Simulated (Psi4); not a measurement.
**C2H4BrCl (1-bromo-1-chloroethane) at M06-L/cc-pVDZ**

Aim: the energy change on altering one bond length of C2H4BrCl (1-bromo-1-chloroethane) at M06-L/cc-pVDZ, from 2 runs. 

Program for the calculation: Psi4 1.11.

## Step 1: Starting point

C2H4BrCl has 8 atoms, charge 0, and is taken as a singlet. SMILES: `CC(Cl)Br`. The coordinates come from a PBE0-D4/def2-TZVP relaxation.

Bond lengths: C1–C2 1.503 Å, C2–Cl3 1.770 Å, C2–Br4 1.948 Å, C1–H5 1.090 Å, C1–H6 1.091 Å, C1–H7 1.092 Å, C2–H8 1.086 Å. Some angles: C1–C2–Cl3 111.2°, C1–C2–Br4 110.6°, Cl3–C2–Br4 110.6°, C1–C2–H8 112.9°, Cl3–C2–H8 106.6°, Br4–C2–H8 104.7°, C2–C1–H5 110.7°, C2–C1–H6 109.8°, C2–C1–H7 109.4°, H5–C1–H6 109.0°.

## Step 2: Energy and forces at M06-L/cc-pVDZ

The input, c2h4brcl.xyz:

```xyz
8
C2H4BrCl
C      0.165300     0.812500     0.022800
C     -0.091600    -0.665200     0.116100
Cl     1.308100    -1.595600    -0.439400
Br    -1.682700    -1.150500    -0.897800
H      0.352400     1.105700    -1.010200
H     -0.699500     1.363100     0.396600
H      1.039500     1.067300     0.626000
H     -0.299600    -0.994300     1.130100
```

The input, job.py:

```python
import psi4

psi4.set_memory(1600000000)
psi4.set_num_threads(1)
psi4.set_output_file('c2h4brcl.out', False)

with open('c2h4brcl.xyz') as f:
    atoms = ''.join(f.readlines()[2:])
m = psi4.geometry('0 1\n' + atoms + 'symmetry c1')

psi4.set_options({
    'basis': 'cc-pVDZ',
    'puream': True,
    'e_convergence': 1e-09,
    'd_convergence': 1e-08,
    'scf_type': 'pk',
    'dft_radial_points': 99,
    'dft_spherical_points': 590,
})

e_tot, wfn = psi4.gradient("m06-l", return_wfn=True)
psi4.oeprop(wfn, "QUADRUPOLE", "MAYER_INDICES", "WIBERG_LOWDIN_INDICES", title="M06-L")
print('gradient / Eh bohr^-1')
print(e_tot.np.round(6))
print(f'energy = {wfn.energy():.10f} Eh')
```

On the command line:

```console
$ python job.py
```

c2h4brcl.out:

```text
[...]
  Running in c1 symmetry.
[...]
  Nuclear repulsion =  318.354949500093767
[...]
  Multiplicity = 1
[...]
  Nalpha       = 34
  Nbeta        = 34
[...]
    Number of basis functions: 93
[...]
   @RKS iter   1: -3112.53432265477159   -1.31176e+00   8.85167e-03 DIIS/ADIIS
[...]
   @RKS iter  12: -3112.84236639262463   -1.50067e-11   7.13384e-09 DIIS
[...]
    Orbital Energies [Eh]
    ---------------------
    Doubly Occupied:
       1A   -482.180527     2A   -101.193329     3A    -62.436777
       4A    -56.144222     5A    -56.140387     6A    -56.140308
       7A    -10.174534     8A    -10.081858     9A     -9.416119
      10A     -8.724067    11A     -7.124466    12A     -7.113215
      13A     -7.112896    14A     -6.499312    15A     -6.483727
      16A     -6.483403    17A     -2.567237    18A     -2.563834
      19A     -2.563584    20A     -2.551728    21A     -2.551727
      22A     -0.859048    23A     -0.755983    24A     -0.707389
      25A     -0.580558    26A     -0.456250    27A     -0.434084
      28A     -0.409033    29A     -0.363654    30A     -0.355512
      31A     -0.290923    32A     -0.285578    33A     -0.261599
      34A     -0.259906
[...]
  @RKS Final Energy: -3112.84236639262463
   => Energetics <=
    Nuclear Repulsion Energy =            318.3549495000937668
    One-Electron Energy =               -4956.5085996606649132
    Two-Electron Energy =                1657.1469438222191002
    DFT Exchange-Correlation Energy =    -131.8356600542724948
    Empirical Dispersion Energy =           0.0000000000000000
    VV10 Nonlocal Energy =                  0.0000000000000000
    Total Energy =                      -3112.8423663926246263
[...]
  -Total Gradient:
     Atom            X                  Y                   Z
    ------   -----------------  -----------------  -----------------
       1        0.000231481685     0.004925442841    -0.000786482827
       2        0.002867361109    -0.007025441899     0.001307541296
       3       -0.008094355386     0.004857708821     0.002351445979
       4        0.005347885634     0.001437361581     0.002940637871
       5       -0.000890465050    -0.001938322586     0.004152141399
       6        0.003003862266    -0.002561172935    -0.001419441655
       7       -0.003209405393    -0.001759081591    -0.002116301449
       8        0.000755691613     0.002128303538    -0.006369060557
[...]
 Multipole Moments:
 ------------------------------------------------------------------------------------
     Multipole            Electronic (a.u.)      Nuclear  (a.u.)        Total (a.u.)
 ------------------------------------------------------------------------------------
 L = 1.  Multiply by 2.5417464519 to convert [e a0] to [Debye]
 Dipole X            :         -9.9609460            9.9704151            0.0094691
 Dipole Y            :         -7.2914706            7.9326166            0.6411460
 Dipole Z            :         -5.2580321            5.7524128            0.4943807
 Magnitude           :                                                    0.8096728
 L = 2.  Multiply by 1.3450342976 to convert [e a0^2] to [Debye ang]
 Quadrupole XX       :       -432.6156754          398.9871109          -33.6285645
 Quadrupole XY       :         -2.1150701            3.2817747            1.1667046
[...]
```

On the terminal:

```text
gradient / Eh bohr^-1
[[ 0.000231  0.004925 -0.000786]
 [ 0.002867 -0.007025  0.001308]
 [-0.008094  0.004858  0.002351]
 [ 0.005348  0.001437  0.002941]
 [-0.00089  -0.001938  0.004152]
 [ 0.003004 -0.002561 -0.001419]
 [-0.003209 -0.001759 -0.002116]
 [ 0.000756  0.002128 -0.006369]]
energy = -3112.8423663926 Eh
```

Run time: 64 s. Hardware: 1 thread of AMD EPYC 9R45 (Zen 5), shared host; peak memory 1.2 GiB.

## Step 3: The distorted shape: a single-point energy at M06-L/cc-pVDZ

The input, job.in:

```
memory 1.6 GB

molecule {
  C      0.473583     2.585759    -0.089161
  C     -0.091600    -0.665200     0.116100
  Cl     1.308100    -1.595600    -0.439400
  Br    -1.682700    -1.150500    -0.897800
  H      0.660683     2.878959    -1.122161
  H     -0.391217     3.136359     0.284639
  H      1.347783     2.840559     0.514039
  H     -0.299600    -0.994300     1.130100
  symmetry c1
}

set puream true
set e_convergence 1e-09
set d_convergence 1e-08
set scf_type pk
set dft_radial_points 99
set dft_spherical_points 590

e, wfn = energy('m06-l/cc-pVDZ', return_wfn=True)
oeprop(wfn, 'DIPOLE', 'MAYER_INDICES', 'LOWDIN_CHARGES', title='M06-L')
print_variables()
```

On the command line:

```console
$ psi4 -i job.in -o job.out -n 1
```

job.out:

```text
[...]
  Running in c1 symmetry.
[...]
  Nuclear repulsion =  279.062271350198216
[...]
  Multiplicity = 1
[...]
  Nalpha       = 34
  Nbeta        = 34
[...]
    Number of basis functions: 93
[...]
   @RKS iter   1: -3111.99605192517447   -1.30476e+00   1.05541e-02 ADIIS/DIIS
[...]
   @RKS iter  18: -3112.65867387891922   -7.73070e-12   6.42812e-09 DIIS
[...]
    Orbital Energies [Eh]
    ---------------------
    Doubly Occupied:
       1A   -482.195295     2A   -101.209709     3A    -62.451059
       4A    -56.158390     5A    -56.155036     6A    -56.154519
       7A    -10.178534     8A    -10.098514     9A     -9.431167
      10A     -8.737844    11A     -7.139065    12A     -7.129155
      13A     -7.127867    14A     -6.512351    15A     -6.498719
      16A     -6.496757    17A     -2.580534    18A     -2.577879
      19A     -2.576499    20A     -2.566119    21A     -2.566063
      22A     -0.847601    23A     -0.753258    24A     -0.651558
      25A     -0.596153    26A     -0.425513    27A     -0.397832
      28A     -0.373765    29A     -0.373219    30A     -0.349988
      31A     -0.293635    32A     -0.280883    33A     -0.268511
      34A     -0.207082
[...]
  @RKS Final Energy: -3112.65867387891922
   => Energetics <=
    Nuclear Repulsion Energy =            279.0622713501982162
    One-Electron Energy =               -4877.5221090325712794
    Two-Electron Energy =                1617.3995521416056818
    DFT Exchange-Correlation Energy =    -131.5983883381514943
    Empirical Dispersion Energy =           0.0000000000000000
    VV10 Nonlocal Energy =                  0.0000000000000000
    Total Energy =                      -3112.6586738789192168
[...]
 Multipole Moments:
 ------------------------------------------------------------------------------------
     Multipole            Electronic (a.u.)      Nuclear  (a.u.)        Total (a.u.)
 ------------------------------------------------------------------------------------
 L = 1.  Multiply by 2.5417464519 to convert [e a0] to [Debye]
 Dipole X            :        -11.0525615           11.0199320           -0.0326296
 Dipole Y            :        -13.5019298           13.9694892            0.4675594
 Dipole Z            :         -5.0576756            5.3712534            0.3135778
 Magnitude           :                                                    0.5639215
[...]
```

It took 35 s on 1 thread of AMD EPYC 9R45 (Zen 5), shared host; peak memory 1.1 GiB.

## Step 4: Results

At M06-L/cc-pVDZ:

```
                                                         quantity           value
                                        first shape: total energy  -3112.84237 Eh
                                       first shape: dipole moment          2.06 D
                                         first shape: HOMO energy        -7.07 eV
                                         first shape: LUMO energy        -1.17 eV
                                       first shape: HOMO–LUMO gap         5.91 eV
                            first shape: largest force on an atom      0.500 eV/Å
                                    distorted shape: total energy  -3112.65867 Eh
                                   distorted shape: dipole moment          1.43 D
                                     distorted shape: HOMO energy        -5.63 eV
                                     distorted shape: LUMO energy        -4.64 eV
                                   distorted shape: HOMO–LUMO gap         0.99 eV
energy change with the C1–C2 bond stretched from 1.503 to 3.306 Å        4.999 eV
```

What this shows: One bond (distorted shape) is far stretched, which a spin-restricted single reference describes badly; a broken-symmetry solution may lie lower. With the C1–C2 bond stretched from 1.503 to 3.306 Å the energy rises by 5.00 eV (482 kJ/mol). The first shape isn't relaxed at this level, so the change isn't measured from a minimum. A restricted reference can't describe the breaking bond well at this length. The largest force (first shape) is 0.50 eV/Å: the shape isn't a stationary point for this species at this level.
